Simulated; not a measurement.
# InGa2: a trial structure relaxed, part 3 of 3

Where does InGa2 go from the start given, AlB2 type (P6/mmm, No. 191)?

DFT PBE, scalar-relativistic, plane waves, PAW. Earlier steps stand in the parts before.

## Step 4: The relaxation

Input file input.yaml:

```yaml
crystal:
  lattice:
    - [4.3298229318, 0.0, 0.0]
    - [-2.1649114659, 3.7497366528, 0.0]
    - [0.0, 0.0, 4.3320162853]
  atoms:
    - { symbol: In, position: [0.0, 0.0, 0.0] }
    - { symbol: Ga, position: [0.3333333333, 0.6666666667, 0.5] }
    - { symbol: Ga, position: [0.6666666667, 0.3333333333, 0.5] }
basis:
  ecutwfc: 420
kpoints:
  mp_grid: { grid: [12, 12, 12] }
hamiltonian:
  xc: pbe
scf:
  occupations: { method: gaussian, width: 0.1 }
output:
  forces: true
  stress: true
  eigenvalues: true
relax:
  adjacent_minimum: "off"
  f_tol: 0.01
  max_steps: 80
  cell: { stress_tol: 0.05 }
```

The run is started by

```console
> dft run input.yaml --threads 1 --pin off --max-ram 2560MiB --backend cpu --events-out ev --progress --plain --runs-dir out
```

The log of the run:

```text
Warning: RAYON_NUM_THREADS=1 ignored (pool sized by the plan → 1); use --threads N
Engine: dft, aarch64-unknown-linux-gnu
Pseudopotentials: kind: paw
Pseudopotential: In, paw, valence charge 13, recommended cutoff 420 eV (normal), In.paw
Pseudopotential: Ga, paw, valence charge 13, recommended cutoff 420 eV (normal), Ga.paw
Functional definition: PBE
  parameter kappa = 0.804
  parameter beta = 0.06672455060314922
  exchange = pbe_x(kappa = kappa, mu = beta*pi^2/3)
  correlation = pbe_c(beta = beta)
Crystal: 3 atoms, lattice volume = 70.333 Å³
Basis set: ecut = 420 eV, 1365 PW (Γ), exchange–correlation on 60×60×60 points (8 copies of the dense FFT grid, shifted against one another)
Bands: 24, of which v1, the nominal top of the filled ones, is band 20 counted from 1 (19 counted from 0)
Symmetry: 24 space group operations
Space group: P6/mmm (ITA 191), of the structure as read, at distance tolerance 4.1e-5 Å
k-points: 133 of 1728
Non-local potential: In, projectors of the file, l = 0: 2, l = 1: 2, l = 2: 2, l = 3: 2
Non-local potential: Ga, projectors of the file, l = 0: 2, l = 1: 2, l = 2: 3, l = 3: 1
PAW form: soft (Blöchl's): semilocal exchange-correlation on the pseudo side does not see the compensation charge
PAW one-centre angular grid: In, 590 points (default); XC on 64 Gauss nodes
PAW one-centre angular grid: Ga, 590 points (default); XC on 64 Gauss nodes
Initial density: superposition of atomic densities (neutral atoms: chi_scale 0, normalization atom), corrected by the library's trained network
Initial wavefunctions: pseudopotential atomic-orbital guess
Functional: x = pbe(κ = 0.804, μ = 0.2195149727645171), c = pbe(β = 0.06672455060314922)
SCF iter   1: F=—  HF=-13163.679985 eV  |F-HF|=—  |Δ(HF+E_count)|=         —  Δρ=1.84e-3  dr2=2.30e-3  ethr=1.77e-3  ⟨swp⟩=5.5  Hψ=13362  notcnv=0
preconditioner: auto → Kerker (q_TF=auto, 2.473 Å⁻¹)  [metal: Δε(μ)=0.017 eV  Ē_g=15.439 eV  σ=0.100 eV  W_gap=0.09  n_scr=20 (ndim 8)  ℏωp=27.7 eV  f_vac=0.000  D(μ)=1.55/eV (n_scr^D=8)]
SCF iter   2: F=—  HF=-13163.678041 eV  |F-HF|=—  |Δ(HF+E_count)|=   1.94e-3  Δρ=1.13e-3  dr2=1.00e-3  ethr=5.90e-6  ⟨swp⟩=2.4  Hψ=6049  notcnv=0
SCF iter   3: F=—  HF=-13163.678128 eV  |F-HF|=—  |Δ(HF+E_count)|=   8.73e-5  Δρ=6.88e-4  dr2=3.04e-4  ethr=2.57e-6  ⟨swp⟩=2.0  Hψ=5705  notcnv=0
SCF iter   4: F=—  HF=-13163.677993 eV  |F-HF|=—  |Δ(HF+E_count)|=   1.35e-4  Δρ=2.30e-4  dr2=4.92e-5  ethr=7.78e-7  ⟨swp⟩=2.0  Hψ=5459  notcnv=0
SCF iter   5: F=—  HF=-13163.677987 eV  |F-HF|=—  |Δ(HF+E_count)|=   6.07e-6  Δρ=1.30e-4  dr2=9.72e-6  ethr=1.26e-7  ⟨swp⟩=2.0  Hψ=5642  notcnv=0
SCF iter   6: F=—  HF=-13163.677985 eV  |F-HF|=—  |Δ(HF+E_count)|=   2.45e-6  Δρ=5.20e-5  dr2=1.82e-6  ethr=2.49e-8  ⟨swp⟩=3.0  Hψ=6510  notcnv=0
SCF iter   7: F=—  HF=-13163.677985 eV  |F-HF|=—  |Δ(HF+E_count)|=   8.25e-8  Δρ=1.47e-5  dr2=1.52e-7  ethr=4.68e-9  ⟨swp⟩=2.0  Hψ=5721  notcnv=0
SCF iter   8: F=-13163.677985 eV  HF=-13163.677985 eV  |F-HF|=2.98e-10  |Δ(HF+E_count)|=   1.44e-8  Δρ=2.14e-6  dr2=5.14e-9  ethr=2.56e-10  ⟨swp⟩=5.1  Hψ=11984  notcnv=0
SCF 1 converged in 8 iterations: F = -13163.677985 eV  dr2 = 5.14e-9
relax step   1: F+E_penalty+E_count = -13163.67798482 eV  Δ(F+E_penalty+E_count) = +0.000e0 eV  max|allowed force component| = 7.401e-17 eV/Å  Δτ_max = 0.0000 Å  P = +0.486 GPa  Ω = 70.333 Å³  (8 SCF iters, dr2 threshold 1.00e-7 eV, accepted)
Crystal: 3 atoms, lattice volume = 70.167 Å³
Basis set: ecut = 420 eV, 1377 PW (Γ), exchange–correlation on 60×60×60 points (8 copies of the dense FFT grid, shifted against one another)
Initial density: handed on by an earlier stage of this run
Initial wavefunctions: those handed on with the density
iter 1 solved again at ethr=2.24e-6 eV; its pass at ethr=3.10e-3 eV (dr2=8.75e-4 eV) is discarded
SCF iter   1: F=—  HF=-13163.693288 eV  |F-HF|=—  |Δ(HF+E_count)|=         —  Δρ=8.88e-4  dr2=8.47e-4  ethr=2.24e-6  ⟨swp⟩=2.0  Hψ=20038  notcnv=0
preconditioner: auto → Kerker (q_TF=auto, 2.474 Å⁻¹)  [metal: Δε(μ)=0.006 eV  Ē_g=15.437 eV  σ=0.100 eV  W_gap=0.04  n_scr=20 (ndim 8)  ℏωp=27.7 eV  f_vac=0.000  D(μ)=1.22/eV (n_scr^D=8)]
SCF iter   2: F=—  HF=-13163.693172 eV  |F-HF|=—  |Δ(HF+E_count)|=   1.15e-4  Δρ=5.47e-4  dr2=4.08e-4  ethr=2.17e-6  ⟨swp⟩=1.0  Hψ=3192  notcnv=0
SCF iter   3: F=—  HF=-13163.693079 eV  |F-HF|=—  |Δ(HF+E_count)|=   9.30e-5  Δρ=1.02e-4  dr2=1.28e-5  ethr=1.05e-6  ⟨swp⟩=2.0  Hψ=3799  notcnv=0
SCF iter   4: F=—  HF=-13163.693063 eV  |F-HF|=—  |Δ(HF+E_count)|=   1.62e-5  Δρ=9.76e-5  dr2=8.58e-6  ethr=3.29e-8  ⟨swp⟩=2.0  Hψ=5670  notcnv=0
SCF iter   5: F=—  HF=-13163.693062 eV  |F-HF|=—  |Δ(HF+E_count)|=   1.62e-6  Δρ=2.51e-5  dr2=1.08e-6  ethr=2.20e-8  ⟨swp⟩=2.6  Hψ=5198  notcnv=0
SCF iter   6: F=-13163.693062 eV  HF=-13163.693062 eV  |F-HF|=1.42e-8  |Δ(HF+E_count)|=   7.39e-8  Δρ=7.67e-6  dr2=8.21e-8  ethr=7.69e-10  ⟨swp⟩=5.8  Hψ=14327  notcnv=0
SCF 2 converged in 6 iterations: F = -13163.693062 eV  dr2 = 8.21e-8
relax step   2: F+E_penalty+E_count = -13163.69306157 eV  Δ(F+E_penalty+E_count) = -1.508e-2 eV  max|allowed force component| = 5.243e-17 eV/Å  Δτ_max = 0.0000 Å  P = +0.120 GPa  Ω = 70.167 Å³  energy of the carried Pulay correction = +5.661e-5 eV  (6 SCF iters, dr2 threshold 3.00e-7 eV, accepted)
Crystal: 3 atoms, lattice volume = 69.153 Å³
Basis set: ecut = 420 eV, 1375 PW (Γ), exchange–correlation on 60×60×60 points (8 copies of the dense FFT grid, shifted against one another)
iter 1 solved again at ethr=1.93e-6 eV; its pass at ethr=3.10e-3 eV (dr2=7.52e-4 eV) is discarded
SCF iter   1: F=—  HF=-13163.699987 eV  |F-HF|=—  |Δ(HF+E_count)|=         —  Δρ=9.05e-4  dr2=7.51e-4  ethr=1.93e-6  ⟨swp⟩=2.6  Hψ=21958  notcnv=0
preconditioner: auto → Kerker (q_TF=auto, 2.480 Å⁻¹)  [metal: Δε(μ)=0.020 eV  Ē_g=15.457 eV  σ=0.100 eV  W_gap=0.11  n_scr=20 (ndim 8)  ℏωp=27.9 eV  f_vac=0.000  D(μ)=1.39/eV (n_scr^D=8)]
SCF iter   2: F=—  HF=-13163.699918 eV  |F-HF|=—  |Δ(HF+E_count)|=   6.85e-5  Δρ=5.76e-4  dr2=3.71e-4  ethr=1.93e-6  ⟨swp⟩=1.0  Hψ=3192  notcnv=0
SCF iter   3: F=—  HF=-13163.699861 eV  |F-HF|=—  |Δ(HF+E_count)|=   5.67e-5  Δρ=1.01e-4  dr2=9.96e-6  ethr=9.51e-7  ⟨swp⟩=2.6  Hψ=4901  notcnv=0
SCF iter   4: F=—  HF=-13163.699851 eV  |F-HF|=—  |Δ(HF+E_count)|=   1.02e-5  Δρ=9.28e-5  dr2=6.85e-6  ethr=2.55e-8  ⟨swp⟩=3.1  Hψ=7398  notcnv=0
SCF iter   5: F=—  HF=-13163.699851 eV  |F-HF|=—  |Δ(HF+E_count)|=   8.00e-7  Δρ=2.54e-5  dr2=9.14e-7  ethr=1.76e-8  ⟨swp⟩=2.8  Hψ=5487  notcnv=0
SCF iter   6: F=-13163.699850 eV  HF=-13163.699851 eV  |F-HF|=2.54e-8  |Δ(HF+E_count)|=  9.30e-10  Δρ=9.67e-6  dr2=1.16e-7  ethr=7.69e-10  ⟨swp⟩=6.9  Hψ=16244  notcnv=0
SCF 3 converged in 6 iterations: F = -13163.699850 eV  dr2 = 1.16e-7
relax step   3: F+E_penalty+E_count = -13163.69985050 eV  Δ(F+E_penalty+E_count) = -6.789e-3 eV  max|allowed force component| = 1.449e-16 eV/Å  Δτ_max = 0.0000 Å  P = +0.259 GPa  Ω = 69.153 Å³  energy of the carried Pulay correction = +3.363e-4 eV  (6 SCF iters, dr2 threshold 3.00e-7 eV, accepted)
Crystal: 3 atoms, lattice volume = 69.607 Å³
Basis set: ecut = 420 eV, 1387 PW (Γ), exchange–correlation on 60×60×60 points (8 copies of the dense FFT grid, shifted against one another)
iter 1 solved again at ethr=7.91e-7 eV; its pass at ethr=3.10e-3 eV (dr2=3.08e-4 eV) is discarded
SCF iter   1: F=—  HF=-13163.700619 eV  |F-HF|=—  |Δ(HF+E_count)|=         —  Δρ=5.17e-4  dr2=2.71e-4  ethr=7.91e-7  ⟨swp⟩=3.0  Hψ=21239  notcnv=0
preconditioner: auto → Kerker (q_TF=auto, 2.477 Å⁻¹)  [metal: Δε(μ)=0.017 eV  Ē_g=15.434 eV  σ=0.100 eV  W_gap=0.10  n_scr=20 (ndim 8)  ℏωp=27.8 eV  f_vac=0.000  D(μ)=1.47/eV (n_scr^D=8)]
SCF iter   2: F=—  HF=-13163.700574 eV  |F-HF|=—  |Δ(HF+E_count)|=   4.54e-5  Δρ=3.26e-4  dr2=1.25e-4  ethr=6.96e-7  ⟨swp⟩=1.0  Hψ=3192  notcnv=0
SCF iter   3: F=—  HF=-13163.700552 eV  |F-HF|=—  |Δ(HF+E_count)|=   2.18e-5  Δρ=8.23e-5  dr2=4.82e-6  ethr=3.21e-7  ⟨swp⟩=2.0  Hψ=5764  notcnv=0
SCF iter   4: F=—  HF=-13163.700544 eV  |F-HF|=—  |Δ(HF+E_count)|=   8.28e-6  Δρ=5.24e-5  dr2=1.69e-6  ethr=1.23e-8  ⟨swp⟩=3.3  Hψ=7015  notcnv=0
SCF iter   5: F=-13163.700543 eV  HF=-13163.700543 eV  |F-HF|=1.57e-8  |Δ(HF+E_count)|=   2.87e-7  Δρ=1.24e-5  dr2=1.63e-7  ethr=7.69e-10  ⟨swp⟩=5.6  Hψ=17722  notcnv=0
SCF 4 converged in 5 iterations: F = -13163.700543 eV  dr2 = 1.63e-7
relax step   4: F+E_penalty+E_count = -13163.70054335 eV  Δ(F+E_penalty+E_count) = -6.928e-4 eV  max|allowed force component| = 1.511e-16 eV/Å  Δτ_max = 0.0000 Å  P = -0.110 GPa  Ω = 69.607 Å³  energy of the carried Pulay correction = +2.243e-4 eV  (5 SCF iters, dr2 threshold 3.00e-7 eV, accepted)
Crystal: 3 atoms, lattice volume = 69.350 Å³
iter 1 solved again at ethr=3.54e-8 eV; its pass at ethr=3.10e-3 eV (dr2=1.38e-5 eV) is discarded
SCF iter   1: F=—  HF=-13163.700706 eV  |F-HF|=—  |Δ(HF+E_count)|=         —  Δρ=8.42e-5  dr2=5.11e-6  ethr=3.54e-8  ⟨swp⟩=3.8  Hψ=20571  notcnv=0
preconditioner: auto → Kerker (q_TF=auto, 2.479 Å⁻¹)  [metal: Δε(μ)=0.027 eV  Ē_g=15.438 eV  σ=0.100 eV  W_gap=0.15  n_scr=20 (ndim 8)  ℏωp=27.8 eV  f_vac=0.000  D(μ)=1.50/eV (n_scr^D=8)]
SCF iter   2: F=—  HF=-13163.700706 eV  |F-HF|=—  |Δ(HF+E_count)|=   5.93e-7  Δρ=5.75e-5  dr2=2.25e-6  ethr=1.31e-8  ⟨swp⟩=1.6  Hψ=4457  notcnv=0
SCF iter   3: F=—  HF=-13163.700706 eV  |F-HF|=—  |Δ(HF+E_count)|=   6.00e-8  Δρ=1.36e-5  dr2=1.79e-7  ethr=5.77e-9  ⟨swp⟩=2.4  Hψ=5715  notcnv=0
SCF iter   4: F=-13163.700706 eV  HF=-13163.700706 eV  |F-HF|=1.32e-8  |Δ(HF+E_count)|=   5.92e-8  Δρ=6.36e-6  dr2=2.14e-8  ethr=9.77e-11  ⟨swp⟩=7.4  Hψ=18097  notcnv=0
SCF 5 converged in 4 iterations: F = -13163.700706 eV  dr2 = 2.14e-8
relax step   5: F+E_penalty+E_count = -13163.70070557 eV  Δ(F+E_penalty+E_count) = -1.622e-4 eV  max|allowed force component| = 2.097e-16 eV/Å  Δτ_max = 0.0000 Å  P = +0.004 GPa  Ω = 69.350 Å³  energy of the carried Pulay correction = +2.922e-4 eV  (4 SCF iters, dr2 threshold 3.81e-8 eV, accepted)
Initial wavefunctions: pseudopotential atomic-orbital guess (no wavefunctions were taken with the density)
iter 1 solved again at ethr=1.41e-7 eV; its pass at ethr=3.10e-3 eV (dr2=5.50e-5 eV) is discarded
SCF iter   1: F=—  HF=-13163.699543 eV  |F-HF|=—  |Δ(HF+E_count)|=         —  Δρ=4.32e-4  dr2=3.17e-6  ethr=1.41e-7  ⟨swp⟩=2.3  Hψ=20201  notcnv=0
preconditioner: auto → Kerker (q_TF=auto, 2.479 Å⁻¹)  [metal: Δε(μ)=0.026 eV  Ē_g=15.440 eV  σ=0.100 eV  W_gap=0.15  n_scr=20 (ndim 8)  ℏωp=27.8 eV  f_vac=0.000  D(μ)=1.50/eV (n_scr^D=8)]
SCF iter   2: F=—  HF=-13163.700175 eV  |F-HF|=—  |Δ(HF+E_count)|=   6.32e-4  Δρ=2.20e-4  dr2=9.97e-7  ethr=8.12e-9  ⟨swp⟩=2.5  Hψ=5745  notcnv=0
SCF iter   3: F=—  HF=-13163.700388 eV  |F-HF|=—  |Δ(HF+E_count)|=   2.13e-4  Δρ=2.93e-5  dr2=3.00e-8  ethr=2.56e-9  ⟨swp⟩=2.0  Hψ=4671  notcnv=0
SCF iter   4: F=—  HF=-13163.700391 eV  |F-HF|=—  |Δ(HF+E_count)|=   3.55e-6  Δρ=3.32e-6  dr2=7.72e-9  ethr=7.69e-11  ⟨swp⟩=2.0  Hψ=5775  notcnv=0
SCF iter   5: F=—  HF=-13163.700391 eV  |F-HF|=—  |Δ(HF+E_count)|=   1.95e-8  Δρ=9.84e-7  dr2=1.14e-9  ethr=1.98e-11  ⟨swp⟩=2.1  Hψ=5666  notcnv=0
SCF iter   6: F=—  HF=-13163.700391 eV  |F-HF|=—  |Δ(HF+E_count)|=  1.36e-10  Δρ=3.62e-7  dr2=1.17e-10  ethr=2.93e-12  ⟨swp⟩=2.7  Hψ=5134  notcnv=0
SCF iter   7: F=-13163.700391 eV  HF=-13163.700391 eV  |F-HF|=9.09e-12  |Δ(HF+E_count)|=  1.82e-10  Δρ=1.10e-7  dr2=1.66e-11  ethr=1.00e-12  ⟨swp⟩=5.9  Hψ=13618  notcnv=0
SCF 6 converged in 7 iterations: F = -13163.700391 eV  dr2 = 1.66e-11
relax step   6: F+E_penalty+E_count = -13163.70039143 eV  Δ(F+E_penalty+E_count) = +3.141e-4 eV  max|allowed force component| = 1.881e-16 eV/Å  Δτ_max = 0.0000 Å  P = -0.001 GPa  Ω = 69.350 Å³  stress off target by 6.27e-4 GPa  SCF on the basis re-selected at this cell (its energy is not comparable with the rows above)  (7 SCF iters)
basis re-selected at this cell: Δ(F+E_penalty+E_count) = +3.141e-4 eV, ΔP = -0.005 GPa vs the last step (what re-selecting the basis moved, of the pressure what is left beyond the Pulay correction that the steps carried, after the strain that the cell walked since its last selection, with what the two solves' SCF thresholds leave and, on support functions, any second-order correction that the steps lacked; it is no measure of the basis error at this ecutwfc). This SCF's stress stands 6.27e-4 GPa from its target on what of the cell is left free (relax.cell.stress_tol is 5.00e-2 GPa) and its largest allowed force component is 1.88e-16 eV/Å (relax.f_tol is 1.00e-2 eV/Å): within both
SCF converged after 7 iterations
Free energy (F): -13163.700391 eV
Harris-Foulkes:  -13163.700391 eV  (|F-HF|=9.09e-12)
Internal energy: -13163.692892 eV  (E = F + TS)
E sigma→0 (E₀):  -13163.696642 eV
Entropy (-TS):   -0.007500 eV (-2.500 meV/atom)
Fermi energy:    8.806465 eV
--- Per-component energies (eV) ---
  E_band       = -135.918044
  E_kinetic    = 470.024710
  E_local      = -5029.583529  (includes V_loc(G=0)·N_el)
  E_nonlocal   = 1210.500195
  E_hartree    = 2269.540425
  E_xc         = -354.180330
  E_vxc        = -215.522709  (∫ρ·V_xc dr)
  E_paw        = -8123.321791  (= ΣΔE_a)
  E_vpaw       = -1110.417442  (= ΣTr[D̂ρ^β])
  E_aug_tail   = -0.000217  (compensation charges beyond the density's cutoff)
  E_ewald      = -3606.672353
  E_smearing   = -0.007500  (= −TS)
  E_closure    = 0.000000  (closes the sum)
  Σ components = -13163.700391   (vs F -13163.700391, Δ=0.00e0)
--- Forces (eV/Å), atoms counted from 1 ---
  atom   1  In     0.00000000    -0.00000000     0.00000000
  atom   2  Ga    -0.00000000    -0.00000000     0.00000000
  atom   3  Ga     0.00000000     0.00000000     0.00000000
  max |Σ_I F_I| component: 1.85e-17 eV/Å
--- Stress (GPa, compression-positive) ---
       -0.000627      -0.000000       0.000000
       -0.000000      -0.000627      -0.000000
        0.000000       0.000000      -0.000524
  P = ⅓ Tr σ = -0.0006 GPa (-0.006 kbar)
--- Band table (eV; the first three rows and the last of 133) ---
  k-point 0: bands = ["-6.2649", "-6.1399", "-6.1399", "-6.1318", "-6.1318", "-5.9957", "-5.9957", "-5.9860", "-5.9860", "-5.9432", "-5.6629", "-5.6386", "-5.6386", "-5.5984", "-5.5984", "-1.3015", "7.3018", "7.9776", "8.8481", "8.9279", "8.9279", "9.9867", "9.9867", "13.1866"]
  k-point 1: bands = ["-6.2628", "-6.1432", "-6.1432", "-6.1315", "-6.1315", "-6.0034", "-6.0034", "-5.9798", "-5.9798", "-5.9422", "-5.6605", "-5.6354", "-5.6354", "-5.5986", "-5.5986", "-1.2457", "6.4426", "8.7619", "8.8919", "8.9544", "8.9544", "10.0598", "10.0598", "13.4347"]
  k-point 2: bands = ["-6.2571", "-6.1515", "-6.1515", "-6.1312", "-6.1312", "-6.0149", "-6.0149", "-5.9723", "-5.9723", "-5.9393", "-5.6539", "-5.6270", "-5.6270", "-5.5990", "-5.5990", "-1.0806", "5.3334", "9.0197", "9.0290", "9.0290", "9.6483", "10.2783", "10.2783", "14.1673"]
  k-point 132: bands = ["-6.3335", "-6.2021", "-6.2021", "-6.1934", "-6.0631", "-6.0631", "-5.9270", "-5.9214", "-5.9214", "-5.7461", "-5.6915", "-5.6915", "-5.6189", "-5.6189", "-5.6087", "3.0492", "3.0492", "4.9762", "5.1128", "6.8161", "6.8161", "13.8544", "14.6340", "14.6340"]
--- Relaxed structure (5 steps of the walk, 5 accepted, 1 SCFs on fresh bases) ---
  F+E_penalty+E_count = -13163.70039143 eV   max|allowed force component| = 1.881e-16 eV/Å   (the final SCF, on the basis selected at the relaxed cell)
  cell:  # Å, volume = 69.3502 Å³
    - [4.425097888747572, -4.917541809970749e-35, -7.003294317263947e-33]
    - [-2.212548944373786, 3.8322471858882827, 3.151741536193717e-33]
    - [-6.872095007235806e-33, -4.042408827785768e-34, 4.089507620491363]
  atoms:
    - { symbol: In, position: [-6.865973843854549e-35, -1.0272347755099634e-34, 1.2264555668851372e-34] }
    - { symbol: Ga, position: [0.3333333333333332, 0.6666666666666664, 0.4999999999999999] }
    - { symbol: Ga, position: [0.6666666666666665, 0.3333333333333332, 0.4999999999999999] }
```

Wall time 85 s (1 thread of Arm Neoverse V1, shared host); peak memory 0.47 GiB.

Relaxation path:

```csv
step,E - E(step 1) (eV/cell),largest force component (eV/Å),pressure (GPa),volume (Å³)
1,0.0000,0.0000,0.49,70.33
2,-0.0151,0.0000,0.12,70.17
3,-0.0219,0.0000,0.26,69.15
4,-0.0226,0.0000,-0.11,69.61
5,-0.0227,0.0000,0.00,69.35
6,-0.0224,0.0000,0.00,69.35
```

Step 1 is the start. Step 6 repeats the geometry before it on a plane-wave basis chosen anew for that cell, so its energy need not be comparable with the rows above.

|  | before | after | change |
| --- | --- | --- | --- |
| a (Å) | 4.330 | 4.425 | +2.2 % |
| b (Å) | 4.330 | 4.425 | +2.2 % |
| c (Å) | 4.332 | 4.090 | -5.6 % |
| volume (Å³/atom) | 23.44 | 23.12 | -1.4 % |
| shortest distance (Å) | 2.500 | 2.555 | +2.2 % |
| space group (0.01 Å) | P6/mmm | P6/mmm | same |

The run keeps the 24 symmetry operations of the start, so it could not have lowered the symmetry.

## Step 5: Results

This closing draws on all 3 parts. Changes of volume or cell count from the first structure of part 1.

Formation energies count from the elements, computed with the same settings in runs not shown here.

| quantity | value |
| --- | --- |
| cell | a = 4.425 Å, b = 4.425 Å, c = 4.090 Å, α = 90.00°, β = 90.00°, γ = 120.00° |
| space group | P6/mmm (No. 191) |
| volume | 23.12 Å³/atom |
| gap on the mesh | none (metal) |
| formation energy from the elements | +0.063 eV/atom |

What this shows: The space group stayed P6/mmm, and from the first guess the volume went from 18.56 to 23.12 Å³/atom. The formation energy of +0.06 eV/atom is positive, so the elements lie lower than this structure; another structure of the compound can lie lower.
